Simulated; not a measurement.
# InRu3: a trial structure relaxed, part 3 of 3

Where does InRu3 go from the start given, BiF3 (D0_3) type (Fm-3m, No. 225)?

DFT r2SCAN, scalar-relativistic, plane waves, PAW. The steps go on from the part before.

## (5) The relaxation

Contents of input.yaml:

```yaml
crystal:
  lattice:
    - [0.0, 3.1158867119, 3.1158867119]
    - [3.1158867119, 0.0, 3.1158867119]
    - [3.1158867119, 3.1158867119, 0.0]
  atoms:
    - { symbol: In, position: [0.0, 0.0, 0.0] }
    - { symbol: Ru, position: [0.5, 0.5, 0.5] }
    - { symbol: Ru, position: [0.25, 0.25, 0.25] }
    - { symbol: Ru, position: [0.75, 0.75, 0.75] }
basis:
  ecutwfc: 500
kpoints:
  mp_grid: { grid: [14, 14, 14] }
hamiltonian:
  xc: r2scan
scf:
  occupations: { method: gaussian, width: 0.1 }
output:
  forces: true
  stress: true
  eigenvalues: true
  write_density: true
  write_potential: true
  elf: true
  volumetric_format: npy
relax:
  adjacent_minimum: "off"
  f_tol: 0.01
  max_steps: 80
  cell: { stress_tol: 0.05 }
```

Run with:

```sh
> dft run input.yaml --threads 1 --pin off --max-ram 2560MiB --backend cpu --events-out ev --progress --plain --runs-dir out
```

The program printed:

```text
Warning: RAYON_NUM_THREADS=1 ignored (pool sized by the plan → 1); use --threads N
Engine: dft, aarch64-unknown-linux-gnu
Pseudopotentials: kind: paw
Pseudopotential: In, paw, valence charge 13, recommended cutoff 500 eV (meta_gga), In.paw
Pseudopotential: Ru, paw, valence charge 16, recommended cutoff 500 eV (meta_gga), Ru.paw
Functional definition: r2SCAN
  parameter k0 = 0.174
  parameter k1 = 0.065
  parameter a1 = 4.9479
  exchange = r2scan_x(k0 = k0, k1 = k1, a1 = a1)
  correlation = r2scan_c
Crystal: 4 atoms, lattice volume = 60.503 Å³
Basis set: ecut = 500 eV, 1471 PW (Γ), exchange–correlation on 144×144×144 points (64 copies of the dense FFT grid, shifted against one another)
Bands: 37, of which v1, the nominal top of the filled ones, is band 31 counted from 1 (30 counted from 0)
Symmetry: 48 space group operations
Space group: Fm-3m (ITA 225), of the structure as read, at distance tolerance 3.9e-5 Å
k-points: 104 of 2744
Non-local potential: In, projectors of the file, l = 0: 2, l = 1: 2, l = 2: 2, l = 3: 2
Non-local potential: Ru, projectors of the file, l = 0: 3, l = 1: 2, l = 2: 2, l = 3: 1
PAW form: soft (Blöchl's): semilocal exchange-correlation on the pseudo side does not see the compensation charge
PAW frozen core: In, regenerated for the run's functional (the file was generated under x = pbe(κ = 0.804, μ = 0.2195149727645171), c = pbe(β = 0.06672455060314922))
PAW frozen core: Ru, regenerated for the run's functional (the file was generated under x = pbe(κ = 0.804, μ = 0.2195149727645171), c = pbe(β = 0.06672455060314922))
PAW one-centre angular grid: In, 590 points (default); XC on 289 of its mesh's 2783 points in the sphere
PAW one-centre angular grid: Ru, 590 points (default); XC on 160 Gauss nodes
Initial density: superposition of atomic densities (neutral atoms: chi_scale 0, normalization atom), corrected by the library's trained network
Initial wavefunctions: pseudopotential atomic-orbital guess
Functional: x = r2scan, c = r2scan; τ floored in thin density (d = 2e-4 eV/Å³)
SCF iter   1: F=—  HF=-23282.426373 eV  |F-HF|=—  |Δ(HF+E_count)|=         —  Δρ=1.35e-2  dr2=4.65e-2  dr2_τ=4.67e-2  ethr=1.77e-3  ⟨swp⟩=5.8  Hψ=13510  notcnv=0
preconditioner: auto → Kerker (q_TF=auto, 2.732 Å⁻¹)  [metal: Δε(μ)=0.003 eV  Ē_g=8.963 eV  σ=0.100 eV  W_gap=0.02  n_scr=14 (ndim 8)  ℏωp=29.0 eV  f_vac=0.000  D(μ)=6.55/eV (n_scr^D=88)]
SCF iter   2: F=—  HF=-23282.451245 eV  |F-HF|=—  |Δ(HF+E_count)|=   2.49e-2  Δρ=7.02e-3  dr2=1.09e-2  dr2_τ=1.30e-3  ethr=7.62e-5  ⟨swp⟩=2.3  Hψ=7423  notcnv=0  defer=82
SCF iter   3: F=—  HF=-23282.452284 eV  |F-HF|=—  |Δ(HF+E_count)|=   1.04e-3  Δρ=3.77e-3  dr2=6.44e-3  dr2_τ=8.00e-4  ethr=1.78e-5  ⟨swp⟩=2.6  Hψ=6441  notcnv=0  defer=84
SCF iter   4: F=—  HF=-23282.452394 eV  |F-HF|=—  |Δ(HF+E_count)|=   1.10e-4  Δρ=1.34e-3  dr2=5.46e-4  dr2_τ=7.08e-5  ethr=1.06e-5  ⟨swp⟩=1.2  Hψ=3907  notcnv=0  defer=84
SCF iter   5: F=—  HF=-23282.452549 eV  |F-HF|=—  |Δ(HF+E_count)|=   1.55e-4  Δρ=2.78e-4  dr2=3.31e-5  dr2_τ=1.12e-6  ethr=8.95e-7  ⟨swp⟩=2.6  Hψ=6049  notcnv=0  defer=84
SCF iter   6: F=—  HF=-23282.452555 eV  |F-HF|=—  |Δ(HF+E_count)|=   6.51e-6  Δρ=5.49e-5  dr2=2.32e-6  dr2_τ=8.14e-8  ethr=5.43e-8  ⟨swp⟩=2.0  Hψ=5243  notcnv=0  defer=84
SCF iter   7: F=-23282.452555 eV  HF=-23282.452555 eV  |F-HF|=5.23e-9  |Δ(HF+E_count)|=   1.44e-7  Δρ=1.60e-5  dr2=9.64e-8  dr2_τ=1.62e-8  ethr=1.64e-10  ⟨swp⟩=10.7  Hψ=29663  notcnv=0
SCF 1 converged in 7 iterations: F = -23282.452555 eV  dr2 = 9.64e-8
relax step   1: F+E_penalty+E_count = -23282.45255503 eV  Δ(F+E_penalty+E_count) = +0.000e0 eV  max|allowed force component| = 2.313e-18 eV/Å  Δτ_max = 0.0000 Å  P = -0.053 GPa  Ω = 60.503 Å³  (7 SCF iters, dr2 threshold 1.00e-7 eV, accepted)
Crystal: 4 atoms, lattice volume = 60.469 Å³
Initial density: handed on by an earlier stage of this run
Initial wavefunctions: those handed on with the density
iter 1 solved again at ethr=8.87e-9 eV; its pass at ethr=3.10e-3 eV (dr2=5.41e-6 eV) is discarded
SCF iter   1: F=—  HF=-23282.452541 eV  |F-HF|=—  |Δ(HF+E_count)|=         —  Δρ=7.50e-5  dr2=3.99e-6  dr2_τ=2.19e-5  ethr=8.87e-9  ⟨swp⟩=2.0  Hψ=16242  notcnv=0
preconditioner: auto → Kerker (q_TF=auto, 2.732 Å⁻¹)  [metal: Δε(μ)=0.009 eV  Ē_g=8.911 eV  σ=0.100 eV  W_gap=0.05  n_scr=14 (ndim 8)  ℏωp=29.0 eV  f_vac=0.000  D(μ)=6.51/eV (n_scr^D=88)]
SCF iter   2: F=—  HF=-23282.452571 eV  |F-HF|=—  |Δ(HF+E_count)|=   3.04e-5  Δρ=2.48e-5  dr2=1.74e-7  dr2_τ=1.61e-7  ethr=6.53e-9  ⟨swp⟩=2.0  Hψ=7013  notcnv=0
SCF iter   3: F=—  HF=-23282.452571 eV  |F-HF|=—  |Δ(HF+E_count)|=   1.22e-7  Δρ=1.48e-5  dr2=6.29e-8  dr2_τ=9.81e-9  ethr=2.86e-10  ⟨swp⟩=1.7  Hψ=5799  notcnv=0
SCF iter   4: F=—  HF=-23282.452571 eV  |F-HF|=—  |Δ(HF+E_count)|=   6.00e-8  Δρ=9.51e-6  dr2=9.24e-8  dr2_τ=1.01e-8  ethr=1.03e-10  ⟨swp⟩=2.0  Hψ=6699  notcnv=0
SCF iter   5: F=-23282.452571 eV  HF=-23282.452571 eV  |F-HF|=1.63e-9  |Δ(HF+E_count)|=   6.24e-9  Δρ=2.92e-6  dr2=5.47e-9  dr2_τ=3.67e-10  ethr=1.15e-11  ⟨swp⟩=6.4  Hψ=22431  notcnv=0
SCF 2 converged in 5 iterations: F = -23282.452571 eV  dr2 = 5.47e-9
relax step   2: F+E_penalty+E_count = -23282.45257134 eV  Δ(F+E_penalty+E_count) = -1.631e-5 eV  max|allowed force component| = 2.819e-17 eV/Å  Δτ_max = 0.0000 Å  P = +0.079 GPa  Ω = 60.469 Å³  energy of the carried Pulay correction = +1.910e-5 eV  (5 SCF iters, dr2 threshold 6.99e-9 eV, rejected (line search))
Crystal: 4 atoms, lattice volume = 60.489 Å³
iter 1 solved again at ethr=2.83e-9 eV; its pass at ethr=3.10e-3 eV (dr2=1.72e-6 eV) is discarded
SCF iter   1: F=—  HF=-23282.452553 eV  |F-HF|=—  |Δ(HF+E_count)|=         —  Δρ=3.99e-5  dr2=1.26e-6  dr2_τ=8.13e-6  ethr=2.83e-9  ⟨swp⟩=2.0  Hψ=16242  notcnv=0
preconditioner: auto → Kerker (q_TF=auto, 2.732 Å⁻¹)  [metal: Δε(μ)=0.010 eV  Ē_g=8.908 eV  σ=0.100 eV  W_gap=0.05  n_scr=14 (ndim 8)  ℏωp=29.0 eV  f_vac=0.000  D(μ)=6.52/eV (n_scr^D=88)]
SCF iter   2: F=—  HF=-23282.452565 eV  |F-HF|=—  |Δ(HF+E_count)|=   1.14e-5  Δρ=1.36e-5  dr2=5.48e-8  dr2_τ=5.64e-8  ethr=2.06e-9  ⟨swp⟩=2.0  Hψ=7029  notcnv=0
SCF iter   3: F=—  HF=-23282.452565 eV  |F-HF|=—  |Δ(HF+E_count)|=   3.11e-8  Δρ=7.77e-6  dr2=1.44e-8  dr2_τ=3.44e-9  ethr=8.98e-11  ⟨swp⟩=2.4  Hψ=6954  notcnv=0
SCF iter   4: F=—  HF=-23282.452565 eV  |F-HF|=—  |Δ(HF+E_count)|=   1.92e-8  Δρ=6.11e-6  dr2=3.70e-8  dr2_τ=4.33e-9  ethr=2.35e-11  ⟨swp⟩=2.0  Hψ=6444  notcnv=0
SCF iter   5: F=—  HF=-23282.452565 eV  |F-HF|=—  |Δ(HF+E_count)|=   2.34e-9  Δρ=1.62e-6  dr2=1.68e-9  dr2_τ=8.80e-11  ethr=2.35e-11  ⟨swp⟩=2.2  Hψ=4775  notcnv=0
SCF iter   6: F=-23282.452565 eV  HF=-23282.452565 eV  |F-HF|=7.28e-12  |Δ(HF+E_count)|=  6.18e-11  Δρ=2.01e-7  dr2=1.53e-11  dr2_τ=2.95e-12  ethr=1.00e-12  ⟨swp⟩=4.8  Hψ=21808  notcnv=0
SCF 3 converged in 6 iterations: F = -23282.452565 eV  dr2 = 1.53e-11
relax step   3: F+E_penalty+E_count = -23282.45256488 eV  Δ(F+E_penalty+E_count) = -9.854e-6 eV  max|allowed force component| = 2.645e-17 eV/Å  Δτ_max = 0.0000 Å  P = +0.000 GPa  Ω = 60.489 Å³  energy of the carried Pulay correction = +7.640e-6 eV  (6 SCF iters, accepted)
Initial wavefunctions: pseudopotential atomic-orbital guess (no wavefunctions were taken with the density)
iter 1 solved again at ethr=5.20e-8 eV; its pass at ethr=3.10e-3 eV (dr2=3.17e-5 eV) is discarded
SCF iter   1: F=—  HF=-23282.452549 eV  |F-HF|=—  |Δ(HF+E_count)|=         —  Δρ=1.56e-6  dr2=4.11e-10  dr2_τ=1.60e-9  ethr=5.20e-8  ⟨swp⟩=3.3  Hψ=24456  notcnv=0
eigensolver tolerance schedule: the retry pair's looser diagonalisation over-reported the residual by 77201.80 of it (diagonalisation noise at an unbounded share of the residual, at the tolerance the schedule requests for it); recorded, not acted on — ethr = c·dr2/N_el stays at c = 1.0e-1
SCF iter   2: F=—  HF=-23282.452550 eV  |F-HF|=—  |Δ(HF+E_count)|=   7.97e-7  Δρ=9.74e-7  dr2=5.47e-10  dr2_τ=9.03e-11  ethr=1.00e-12  ⟨swp⟩=4.0  Hψ=11204  notcnv=0
SCF iter   3: F=-23282.452550 eV  HF=-23282.452550 eV  |F-HF|=2.18e-11  |Δ(HF+E_count)|=  1.46e-11  Δρ=4.95e-7  dr2=3.76e-11  dr2_τ=1.96e-11  ethr=1.00e-12  ⟨swp⟩=6.2  Hψ=20317  notcnv=0
SCF 4 converged in 3 iterations: F = -23282.452550 eV  dr2 = 3.76e-11
relax step   4: F+E_penalty+E_count = -23282.45254951 eV  Δ(F+E_penalty+E_count) = +1.537e-5 eV  max|allowed force component| = 2.631e-17 eV/Å  Δτ_max = 0.0000 Å  P = +0.000 GPa  Ω = 60.489 Å³  stress off target by 2.08e-4 GPa  SCF on the basis re-selected at this cell (its energy is not comparable with the rows above)  (3 SCF iters)
basis re-selected at this cell: Δ(F+E_penalty+E_count) = +1.537e-5 eV, ΔP = -0.000 GPa vs the last step (what re-selecting the basis moved, of the pressure what is left beyond the Pulay correction that the steps carried, after the strain that the cell walked since its last selection, with what the two solves' SCF thresholds leave and, on support functions, any second-order correction that the steps lacked; it is no measure of the basis error at this ecutwfc). This SCF's stress stands 2.08e-4 GPa from its target on what of the cell is left free (relax.cell.stress_tol is 5.00e-2 GPa) and its largest allowed force component is 2.63e-17 eV/Å (relax.f_tol is 1.00e-2 eV/Å): within both
SCF converged after 3 iterations
Free energy (F): -23282.452550 eV
Harris-Foulkes:  -23282.452550 eV  (|F-HF|=2.18e-11)
Internal energy: -23282.419957 eV  (E = F + TS)
E sigma→0 (E₀):  -23282.436253 eV
Entropy (-TS):   -0.032593 eV (-8.148 meV/atom)
Fermi energy:    20.167355 eV
--- Per-component energies (eV) ---
  E_band       = -241.555481
  E_kinetic    = 1789.261627
  E_local      = -4901.732819  (includes V_loc(G=0)·N_el)
  E_nonlocal   = 1402.463745
  E_hartree    = 1656.869365
  E_xc         = -753.170388
  E_vxc        = -906.411273  (∫ρ·V_xc dr)
  E_paw        = -14624.235375  (= ΣΔE_a)
  E_vpaw       = -1002.519615  (= ΣTr[D̂ρ^β])
  E_aug_tail   = 0.000298  (compensation charges beyond the density's cutoff)
  E_vtau       = 63.643980  (kinetic-family band-sum trace: ∫τ·v_τ [+ j·A + Jᵃ·Aᵃ] dr)
  E_ewald      = -7851.909090
  E_core_change = 0.032679  (= ΣΔE_core)
  E_smearing   = -0.032593  (= −TS)
  E_closure    = 0.000000  (closes the sum)
  Σ components = -23282.452550   (vs F -23282.452550, Δ=0.00e0)
--- Forces (eV/Å), atoms counted from 1 ---
  atom   1  In    -0.00000000    -0.00000000     0.00000000
  atom   2  Ru     0.00000000    -0.00000000    -0.00000000
  atom   3  Ru     0.00000000     0.00000000     0.00000000
  atom   4  Ru     0.00000000    -0.00000000    -0.00000000
  max |Σ_I F_I| component: 1.73e-18 eV/Å
--- Stress (GPa, compression-positive) ---
        0.000208       0.000000       0.000000
        0.000000       0.000208       0.000000
       -0.000000       0.000000       0.000208
  P = ⅓ Tr σ = 0.0002 GPa (0.002 kbar)
--- Band table (eV; the first three rows and the last of 104) ---
  k-point 0: bands = ["-54.7908", "-54.5117", "-54.5115", "-24.0913", "-24.0913", "-24.0913", "-23.8360", "-23.8360", "-23.8360", "-23.6046", "-23.6046", "-23.6046", "5.3975", "5.3975", "5.3975", "5.4278", "5.4278", "10.5311", "15.6137", "15.6137", "15.8431", "15.8431", "15.8431", "17.1620", "17.1620", "17.1620", "20.2936", "20.2936", "20.3554", "20.3554", "20.3554", "20.7942", "20.7942", "25.1781", "26.8339", "26.8339", "26.8339"]
  k-point 1: bands = ["-54.7899", "-54.5124", "-54.5119", "-24.0946", "-24.0945", "-24.0945", "-23.8326", "-23.8326", "-23.8265", "-23.6111", "-23.6048", "-23.6048", "5.3954", "5.3974", "5.3974", "5.4306", "5.4306", "10.6059", "15.5226", "15.5226", "15.7844", "15.9890", "15.9890", "17.1533", "17.1533", "17.2020", "20.1532", "20.2303", "20.2303", "20.2870", "20.2870", "20.8303", "20.8303", "25.1960", "26.8519", "26.8519", "26.9365"]
  k-point 2: bands = ["-54.7871", "-54.5142", "-54.5129", "-24.1032", "-24.1032", "-24.1015", "-23.8234", "-23.8234", "-23.8023", "-23.6292", "-23.6052", "-23.6052", "5.3897", "5.3972", "5.3972", "5.4383", "5.4383", "10.8259", "15.4309", "15.4309", "15.6526", "16.2273", "16.2273", "17.1422", "17.1422", "17.2585", "19.6536", "19.9600", "19.9600", "20.2519", "20.2519", "20.8626", "20.8626", "25.2191", "26.2109", "26.8923", "26.8923"]
  k-point 103: bands = ["-54.7626", "-54.5271", "-54.5249", "-24.2130", "-24.1312", "-24.0820", "-23.8541", "-23.7056", "-23.7025", "-23.6580", "-23.6376", "-23.6155", "5.3538", "5.3725", "5.4039", "5.4497", "5.4978", "12.9903", "15.0390", "15.2076", "16.2184", "16.7340", "16.9701", "17.0300", "17.6281", "17.7848", "18.0444", "19.2212", "19.2390", "19.7378", "20.1989", "20.3120", "20.4815", "21.3708", "21.5678", "21.6383", "28.7227"]
--- Relaxed structure (3 steps of the walk, 2 accepted, 1 SCFs on fresh bases) ---
  F+E_penalty+E_count = -23282.45254951 eV   max|allowed force component| = 2.631e-17 eV/Å   (the final SCF, on the basis selected at the relaxed cell)
  cell:  # Å, volume = 60.4893 Å³
    - [3.184607520559744e-35, 3.1156562262833396, 3.1156562262833396]
    - [3.1156562262833396, 3.8215290246716924e-35, 3.1156562262833396]
    - [3.1156562262833396, 3.1156562262833396, -6.369215041119487e-36]
  atoms:
    - { symbol: In, position: [4.112116263736018e-37, -3.1563950525924787e-37, -2.376727748764855e-37] }
    - { symbol: Ru, position: [0.5, 0.5, 0.5] }
    - { symbol: Ru, position: [0.25, 0.25, 0.25] }
    - { symbol: Ru, position: [0.75, 0.75, 0.75] }
```

It took 1.9 min on 1 thread of Arm Neoverse V2, shared host; peak memory 0.71 GiB.

Relaxation path:

| step | E - E(step 1) (eV/cell) | largest force component (eV/Å) | pressure (GPa) | volume (Å³) |
| --- | --- | --- | --- | --- |
| 1 | 0.0000 | 0.0000 | -0.05 | 60.50 |
| 2 | 0.0000 | 0.0000 | 0.08 | 60.47 |
| 3 | 0.0000 | 0.0000 | 0.00 | 60.49 |
| 4 | 0.0000 | 0.0000 | 0.00 | 60.49 |

Step 1 is the start. Step 4 repeats the geometry before it on a plane-wave basis chosen anew for that cell, so its energy need not be comparable with the rows above. Step 2 was tried and not accepted.

Lengths and angles in the start's conventional setting:

|  | before | after | change |
| --- | --- | --- | --- |
| a (Å) | 6.232 | 6.231 | 0.0 % |
| b (Å) | 6.232 | 6.231 | 0.0 % |
| c (Å) | 6.232 | 6.231 | 0.0 % |
| volume (Å³/atom) | 15.13 | 15.12 | 0.0 % |
| shortest distance (Å) | 2.698 | 2.698 | 0.0 % |
| space group (0.01 Å) | Fm-3m | Fm-3m | same |

The run keeps the 48 symmetry operations of the start, so it could not have lowered the symmetry.

The maps below are laid out on this run's own conventional cell (a, b, c = 6.231, 6.231, 6.231 Å).

Density in a lattice plane of the grid's cell (edges 6.23 and 6.23 Å, at 0.000 of the third edge), which holds In and Ru.

Ten even steps from ' ' (0.21 e/Å³) to '@' (13.13 e/Å³):
```
**++::            ..--++**++--..            ::++
::..                ..::--::..                ..
                                                
                                                
                                                
                                                
                                                
--::..                ..::..                ..::
**++--..            ::++**++::            ..--++
####==..            --##@@##--            ..==##
**++--..            ::++**++::            ..--++
--::..                ..::..                ..::
                                                
                                                
                                                
                                                
                                                
::..                ..::--::..                ..
**++::            ..--++**++--..            ::++
@@##--            ..==######==..            --##
```
Columns run along the first of these edges and rows up along the second, over one cell in 24 and 20 even steps from the bottom left corner. Atoms in the plane (fractional): In at (0.00, 0.00), In at (0.50, 0.50), Ru at (0.00, 0.50), Ru at (0.50, 1.00).

ELF in the same plane.

Ten even steps from '0' (0.00) to '9' (0.69):
```
002323333698789633332320
223334443369996334443332
333344544334543344544333
233444555433333455544433
334455455443334455455443
333455544433233444555433
543344544333333344544334
996334443332223334443369
789633332320002323333698
269843333310001333334896
789633332320002323333698
996334443332223334443369
543344544333333344544334
333455544433233444555433
334455455443334455455443
233444555433333455544433
333344544334543344544333
223334443369996334443332
002323333698789633332320
001333334896269843333310
```
Columns run along the first of these edges and rows up along the second, over one cell in 24 and 20 even steps from the bottom left corner. Atoms in the plane (fractional): In at (0.00, 0.00), In at (0.50, 0.50), Ru at (0.00, 0.50), Ru at (0.50, 1.00).

Both are smooth fields of the valence electrons: close to the nuclei they are not physical.

## (6) Changing settings: dr2_threshold 1.0e-06

Contents of input.yaml:

```yaml
crystal:
  lattice:
    - [0.0, 3.1156562263, 3.1156562263]
    - [3.1156562263, 0.0, 3.1156562263]
    - [3.1156562263, 3.1156562263, 0.0]
  atoms:
    - { symbol: In, position: [0.0, 0.0, 0.0] }
    - { symbol: Ru, position: [0.5, 0.5, 0.5] }
    - { symbol: Ru, position: [0.25, 0.25, 0.25] }
    - { symbol: Ru, position: [0.75, 0.75, 0.75] }
basis:
  ecutwfc: 500
kpoints:
  mp_grid: { grid: [14, 14, 14] }
hamiltonian:
  xc: r2scan
scf:
  occupations: { method: gaussian, width: 0.1 }
  convergence: { dr2_threshold: 1.0e-06 }
output:
  forces: true
  eigenvalues: true
  stress: true
```

Run with:

```sh
> dft run input.yaml --threads 1 --pin off --max-ram 2560MiB --backend cpu --events-out ev --progress --plain --runs-dir out
```

The program printed, cut to the lines that bear on the results:

```text
Warning: scf.convergence.dr2_threshold = 1e-6 eV is looser than this run's default, which is 1e-7 eV or tighter. The error in the forces grows as the threshold's square root, so leave the key out unless less accurate forces are enough
Warning: output.stress: scf.convergence.dr2_threshold = 1e-6 eV is looser than the 4e-10 eV advised for a printed stress (1e-10 eV for each atom of the cell: 4). What an SCF threshold leaves in a stress goes as its square root, and in the free energy as the threshold itself, and one [...]
Warning: RAYON_NUM_THREADS=1 ignored (pool sized by the plan → 1); use --threads N
[...]
[... 1 set-up line as earlier in the session ...]
[...]
SCF converged after 7 iterations
Free energy (F): -23282.452549 eV
[...]
E sigma→0 (E₀):  -23282.436252 eV
Entropy (-TS):   -0.032594 eV (-8.149 meV/atom)
Fermi energy:    20.167389 eV
[...]
--- Forces (eV/Å), atoms counted from 1 ---
  atom   1  In    -0.00000000    -0.00000000     0.00000000
  atom   2  Ru     0.00000000     0.00000000     0.00000000
  atom   3  Ru    -0.00000000    -0.00000000     0.00000000
  atom   4  Ru     0.00000000    -0.00000000     0.00000000
[...]
--- Stress (GPa, compression-positive) ---
       -0.000502       0.000000      -0.000000
       -0.000000      -0.000502      -0.000000
       -0.000000       0.000000      -0.000502
  P = ⅓ Tr σ = -0.0005 GPa (-0.005 kbar)
--- Band table (eV; the first three rows and the last of 104) ---
[...]
```

Run time: 29 s. Hardware: 1 thread of Arm Neoverse V2, shared host; peak memory 0.69 GiB.

| run | ending | energy change | pressure (GPa) | gap (eV) | force (eV/Å) | cycles | time |
| --- | --- | --- | --- | --- | --- | --- | --- |
| step 5 | converged | 0 | 0.0 | 0.00 | 0.00 | - | 1.9 min |
| variant | converged | 0.0 meV/atom | 0.0 | 0.00 | 0.00 | 7 | 29 s |

With the changed convergence setting the energy agrees within 0.5 meV/atom.

## (7) Results

This closing draws on all 3 parts. Changes of volume or cell count from the first structure of part 1.

Formation energies count from the elements, computed with the same settings in runs not shown here.

```
                          quantity                                                                      value
               cell (conventional)  a = 6.231 Å, b = 6.231 Å, c = 6.231 Å, α = 90.00°, β = 90.00°, γ = 90.00°
                       space group                                                            Fm-3m (No. 225)
                            volume                                                              15.12 Å³/atom
                   gap on the mesh                                                               none (metal)
formation energy from the elements                                                             +0.376 eV/atom
```

**Reading.** The space group stayed Fm-3m, and from the first guess the volume went from 18.03 to 15.12 Å³/atom. The formation energy of +0.38 eV/atom is positive, so the elements lie lower than this structure; another structure of the compound can lie lower.
